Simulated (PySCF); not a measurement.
# C2H2ClSi (SMILES [C]#C[SiH2]Cl): a first try and a second

Wanted: a single-point energy of C2H2ClSi, UHF/pc-0 (density fitting with cc-pvqz-jkfit).

The calculation is run with PySCF 2.14.0.

3 further runs of the same task are left out: 1 that didn't finish, 2 set aside as unsound or not needed.

## (1) The system as given

The species is C2H2ClSi (6 atoms), meant as a doublet with charge 0. SMILES: `[C]#C[SiH2]Cl`. The coordinates come from a PBE0-D4/def2-TZVP relaxation.

Bond lengths: C1–C2 1.212 Å, C2–Si3 1.820 Å, Si3–Cl4 2.045 Å, Si3–H5 1.477 Å, Si3–H6 1.477 Å. Angles: C1–C2–Si3 178.6°, C2–Si3–Cl4 109.3°, C2–Si3–H5 109.2°, C2–Si3–H6 109.2°, Cl4–Si3–H5 108.7°, Cl4–Si3–H6 108.7°, H5–Si3–H6 111.7°.

## (2) First attempt

Contents of start.xyz:

```xyz
6
C2H2ClSi
C      0.868400    -2.059200     1.138400
C      0.473000    -1.050800     0.595000
Si    -0.084700     0.485400    -0.206000
Cl    -1.795500     0.115200    -1.263900
H      0.959500     0.950800    -1.141600
H     -0.378700     1.494700     0.831900
```

Contents of input.py:

```python
from pyscf import gto

molecule = gto.M(
    atom='start.xyz',
    charge=0,
    verbose=4,
    basis='pc-0',
    spin=2,
    max_memory=1860,
)

mf = molecule.UHF()
mf = mf.density_fit(auxbasis='cc-pvqz-jkfit')
mf.kernel()
if not mf.converged:
    mf = mf.newton().run(mf.mo_coeff, mf.mo_occ)

e_final = mf.e_tot
print('E(%s) = %.9f' % ('HF', e_final))
```

On the command line:

```console
$ OMP_NUM_THREADS=1 python input.py
```

Log:

```text
RuntimeError: Electron number 45 and spin 2 are not consistent
Note mol.spin = 2S = Nalpha - Nbeta, not 2S+1
```

It took 0.89 s on 1 thread of Intel Xeon Platinum 8375C at 2.90GHz (Ice Lake), shared host; peak memory 0.12 GiB.

## (3) What went wrong

The input was rejected.

The telling line is `RuntimeError: Electron number 45 and spin 2 are not consistent`. Cause: the electron count doesn't fit the spin or reference typed: an even count needs an odd multiplicity, an odd count an even one. To mend it: multiplicity 2 in place of 3.

## (4) Try two

Contents of geometry.xyz:

```xyz
6
C2H2ClSi
C      0.868400    -2.059200     1.138400
C      0.473000    -1.050800     0.595000
Si    -0.084700     0.485400    -0.206000
Cl    -1.795500     0.115200    -1.263900
H      0.959500     0.950800    -1.141600
H     -0.378700     1.494700     0.831900
```

Contents of input.py:

```python
from pyscf import gto

mol = gto.M(
    atom='geometry.xyz',
    spin=1,
    charge=0,
    basis='pc-0',
    verbose=4,
    max_memory=1860,
)

mf = mol.UHF()
mf = mf.density_fit(auxbasis='cc-pvqz-jkfit')
mf.kernel()
if not mf.converged:
    mf = mf.newton().run(mf.mo_coeff, mf.mo_occ)

etot = mf.e_tot
print('E(%s) = %.9f' % ('HF', etot))
```

On the command line:

```console
$ OMP_NUM_THREADS=1 python input.py
```

Log:

```text
PySCF version 2.14.0

[INPUT] num. atoms = 6
[INPUT] num. electrons = 45
[INPUT] charge = 0
[INPUT] spin (= nelec alpha-beta = 2S) = 1
[INPUT] symmetry False subgroup None
[INPUT] Mole.unit = angstrom
[INPUT] Symbol           X                Y                Z      unit          X                Y                Z       unit  Magmom
[INPUT]  1 C      0.868400000000  -2.059200000000   1.138400000000 AA    1.641038166572  -3.891324035704   2.151264220205 Bohr   0.0
[INPUT]  2 C      0.473000000000  -1.050800000000   0.595000000000 AA    0.893840456919  -1.985724211693   1.124387044116 Bohr   0.0
[INPUT]  3 Si    -0.084700000000   0.485400000000  -0.206000000000 AA   -0.160059802751   0.917273060864  -0.389283581660 Bohr   0.0
[INPUT]  4 Cl    -1.795500000000   0.115200000000  -1.263900000000 AA   -3.393003256657   0.217696449550  -2.388424848838 Bohr   0.0
[INPUT]  5 H      0.959500000000   0.950800000000  -1.141600000000 AA    1.813192216520   1.796751599236  -2.157311343803 Bohr   0.0
[INPUT]  6 H     -0.378700000000   1.494700000000   0.831900000000 AA   -0.715639283373   2.824573638387   1.572063163026 Bohr   0.0

nuclear repulsion = 166.882499284889
number of shells = 10
number of NR pGTOs = 86
number of NR cGTOs = 48
basis = pc-0
ecp = {}

[... 86 lines left out ...]
converged SCF energy = -824.610614765634  <S^2> = 1.1901281  2S+1 = 2.4001068
E(HF) = -824.610614766
```

Wall time 2 s (1 thread of Intel Xeon Platinum 8375C at 2.90GHz (Ice Lake), shared host); peak memory 0.14 GiB.

## (5) What came out

At UHF/pc-0 (density fitting with cc-pvqz-jkfit):

```
                          quantity          value
                      total energy  -824.61061 Eh
                     dipole moment         2.55 D
HOMO energy (highest over α and β)      -11.90 eV
 LUMO energy (lowest over α and β)        1.20 eV
                              ⟨S²⟩          1.190
```

**Reading.** ⟨S²⟩ is 1.19 where a pure doublet has 0.75: the reference is spin-contaminated. Mulliken charges run from -0.39 on C2 to +0.76 on Si3; they depend strongly on the basis.
